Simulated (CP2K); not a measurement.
# C2H4O2Si (SMILES C=C1O[SiH2]O1) at PM6

What is the vertical singlet–triplet gap of C2H4O2Si at PM6? 

Program for the calculation: CP2K 2026.2.

7 further runs of the same task are left out: 4 that didn't finish, 3 set aside as unsound or not needed.

**1. The system as given**

The species is C2H4O2Si (9 atoms), meant as a singlet with charge 0. SMILES: `C=C1O[SiH2]O1`. The shape is that of a PBE0-D4/def2-TZVP optimisation.

Bond lengths: C1–C2 1.319 Å, C2–O3 1.381 Å, O3–Si4 1.676 Å, C2–O5 1.381 Å, Si4–O5 1.676 Å, C1–H6 1.079 Å, C1–H7 1.079 Å, Si4–H8 1.478 Å, Si4–H9 1.478 Å. Some angles: C1–C2–O3 128.1°, C1–C2–O5 128.1°, O3–C2–O5 103.9°, C2–O3–Si4 87.6°, O3–Si4–O5 80.9°, C2–O5–Si4 87.6°, C2–C1–H6 119.7°, C2–C1–H7 119.7°, O3–Si4–H8 115.3°, O3–Si4–H9 115.3°.

**2. A single-point energy at PM6**

Contents of molecule.inp:

```
&GLOBAL
   PROJECT_NAME molecule
   RUN_TYPE ENERGY
   PRINT_LEVEL MEDIUM
&END GLOBAL

&FORCE_EVAL
   METHOD QUICKSTEP
   &DFT
      &QS
         METHOD PM6
         EPS_DEFAULT 1.0E-10
         &SE
            &COULOMB
               CUTOFF [angstrom] 50
               RC_RANGE [angstrom] 0
            &END COULOMB
            &EXCHANGE
               CUTOFF [angstrom] 50
               RC_RANGE [angstrom] 0
            &END EXCHANGE
         &END SE
      &END QS
      &POISSON
         PERIODIC NONE
         POISSON_SOLVER ANALYTIC
      &END POISSON
      &SCF
         SCF_GUESS ATOMIC
         EPS_SCF 1.0E-07
         MAX_SCF 80
         ADDED_MOS 8
         &DIAGONALIZATION
            ALGORITHM STANDARD
         &END DIAGONALIZATION
         &MIXING
            METHOD DIRECT_P_MIXING
            ALPHA 0.4
         &END MIXING
      &END SCF
      &PRINT
         &MOMENTS
            PERIODIC F
            REFERENCE COM
            MAX_MOMENT 1
         &END MOMENTS
         &MO ON
            ENERGIES T
            OCCUPATION_NUMBERS T
            NDIGITS 6
            &EACH
               QS_SCF 0
            &END EACH
            ADD_LAST NUMERIC
         &END MO
         &HIRSHFELD OFF
         &END HIRSHFELD
      &END PRINT
   &END DFT
   &SUBSYS
      &CELL
         ABC 12.8 14.3 14.1
         PERIODIC NONE
      &END CELL
      &COORD
         SCALED T
         C    0.56423437   0.58013287   0.41547163
         C    0.53532813   0.51192308   0.47268440
         O    0.47732031   0.51825175   0.55503191
         Si   0.48866406   0.40188112   0.56496809
         O    0.55598438   0.41748951   0.46423050
         H    0.54203125   0.65120280   0.43143617
         H    0.60985938   0.56433566   0.35314539
         H    0.39014062   0.34879720   0.55521631
         H    0.55070312   0.36894406   0.64685461
      &END COORD
   &END SUBSYS
&END FORCE_EVAL
```

On the command line:

```
$ OMP_NUM_THREADS=1 cp2k.psmp -i molecule.inp > molecule.out 2>&1
```

Standard output:

```text
CP2K| version string:                                       CP2K version 2026.2
[...]
 GLOBAL| Method name                                                        CP2K
[...]
 GLOBAL| Run type                                                         ENERGY
[...]
                             - Atoms:                                          9
[...]
                             - Spherical basis functions:                     29
[...]
 Number of electrons:                                                         28
[...]
     1 P_Mix/Diag. 0.40E+00    0.0     0.71730116       -28.3218949903 -2.83E+01
[...]
    20 DIIS/Diag.  0.15E-07    0.0     0.00000007       -35.0959700963 -6.39E-14
  *** SCF run converged in    20 steps ***
  Core-core repulsion energy [eV]:                           1948.91864776722309
  Core Hamiltonian energy [eV]:                             -1579.69612621817032
  Two-electron integral energy [eV]:                        -2648.46487131433332
  Electronic energy [eV]:                                   -2903.92856187533698
  Total energy [eV]:                                         -955.00991410811366
  Atomic reference energy [eV]:                               951.79778323860637
  Heat of formation [kcal/mol]:                               -74.07350342742092
[...]
 SE_DIPOLE| Moment [Debye]          0.30075450       0.79175684      -0.65453979
 SE_DIPOLE| Derivative [a.u.]       0.00000000       0.00000000       0.00000000
 ENERGY| Total FORCE_EVAL ( QS ) energy [hartree]            -35.095970096280645
[...]
```

Run time: 0.24 s. Hardware: 1 thread of Arm Neoverse V2, shared host.

**3. The triplet**

Contents of gas.inp:

```
&GLOBAL
    PROJECT_NAME gas
    RUN_TYPE ENERGY
    PRINT_LEVEL MEDIUM
&END GLOBAL

&FORCE_EVAL
    METHOD QUICKSTEP
    &DFT
        CHARGE 0
        MULTIPLICITY 3
        UKS T
        &QS
            METHOD PM6
            EPS_DEFAULT 1.0E-10
            &SE
                &COULOMB
                    CUTOFF [angstrom] 50
                    RC_RANGE [angstrom] 0
                &END COULOMB
                &EXCHANGE
                    CUTOFF [angstrom] 50
                    RC_RANGE [angstrom] 0
                &END EXCHANGE
            &END SE
        &END QS
        &POISSON
            PERIODIC NONE
            POISSON_SOLVER ANALYTIC
        &END POISSON
        &SCF
            SCF_GUESS ATOMIC
            EPS_SCF 1.0E-07
            MAX_SCF 40
            &OT ON
                MINIMIZER CG
                PRECONDITIONER FULL_SINGLE_INVERSE
            &END OT
            &OUTER_SCF
                EPS_SCF 1.0E-07
                MAX_SCF 10
            &END OUTER_SCF
        &END SCF
        &PRINT
            &MOMENTS
                PERIODIC F
                REFERENCE COM
                MAX_MOMENT 1
            &END MOMENTS
            &MO_CUBES
                NLUMO 3
                NHOMO -1
                WRITE_CUBE F
            &END MO_CUBES
            &HIRSHFELD OFF
            &END HIRSHFELD
        &END PRINT
    &END DFT
    ! structure
    &SUBSYS
        &CELL
            ABC [angstrom] 12.8 14.3 14.1
            PERIODIC NONE
        &END CELL
        &COORD
            SCALED T
            C    0.56423437   0.58013287   0.41547163
            C    0.53532813   0.51192308   0.47268440
            O    0.47732031   0.51825175   0.55503191
            Si   0.48866406   0.40188112   0.56496809
            O    0.55598438   0.41748951   0.46423050
            H    0.54203125   0.65120280   0.43143617
            H    0.60985938   0.56433566   0.35314539
            H    0.39014062   0.34879720   0.55521631
            H    0.55070312   0.36894406   0.64685461
        &END COORD
    &END SUBSYS
&END FORCE_EVAL
```

On the command line:

```
$ OMP_NUM_THREADS=1 cp2k.psmp -i gas.inp -o gas.out
```

Standard output:

```text
CP2K| version string:                                       CP2K version 2026.2
[...]
 GLOBAL| Method name                                                        CP2K
[...]
 GLOBAL| Run type                                                         ENERGY
[...]
                             - Atoms:                                          9
[...]
                             - Spherical basis functions:                     29
[...]
 Number of electrons:                                                         15
[...]
     1 OT CG       0.80E-01    0.0     0.12652708       -30.0089604040 -3.00E+01
[...]
    23 OT CG       0.58E+00    0.0     0.00000009       -35.0136016772 -5.45E-12
  *** SCF run converged in    23 steps ***
  Core-core repulsion energy [eV]:                           1948.91864776722309
  Core Hamiltonian energy [eV]:                             -1572.85153117829987
  Two-electron integral energy [eV]:                        -2657.67134405623437
  Electronic energy [eV]:                                   -2901.68720320641705
  Total energy [eV]:                                         -952.76855543919385
  Atomic reference energy [eV]:                               951.79778323860637
  Heat of formation [kcal/mol]:                               -22.38654053920466
[...]
 SE_DIPOLE| Moment [Debye]          0.01897462       0.04814546      -0.03934829
 SE_DIPOLE| Derivative [a.u.]       0.00000000       0.00000000       0.00000000
 *** WARNING in qs_scf_post_se.F:140 :: Printing of MO cube files not ***
 *** implemented for Semi-Empirical method.                           ***
 ENERGY| Total FORCE_EVAL ( QS ) energy [hartree]            -35.013601677212542
[...]
```

Wall time 1.2 s (1 thread of Arm Neoverse V2, shared host).

**4. Outcome**

Level: PM6.

| quantity | value |
| --- | --- |
| singlet: total energy | -35.09597 Eh |
| singlet: dipole moment | 1.07 D |
| singlet: HOMO energy | -10.10 eV |
| singlet: LUMO energy | -0.59 eV |
| singlet: HOMO–LUMO gap | 9.51 eV |
| singlet: heat of formation | -74.1 kcal/mol |
| triplet: total energy | -35.01360 Eh |
| triplet: dipole moment | 0.07 D |
| triplet: heat of formation | -22.4 kcal/mol |
| vertical energy of the triplet above the singlet | 2.241 eV |

At this shape the triplet lies 2.24 eV (52 kcal/mol) above the singlet.
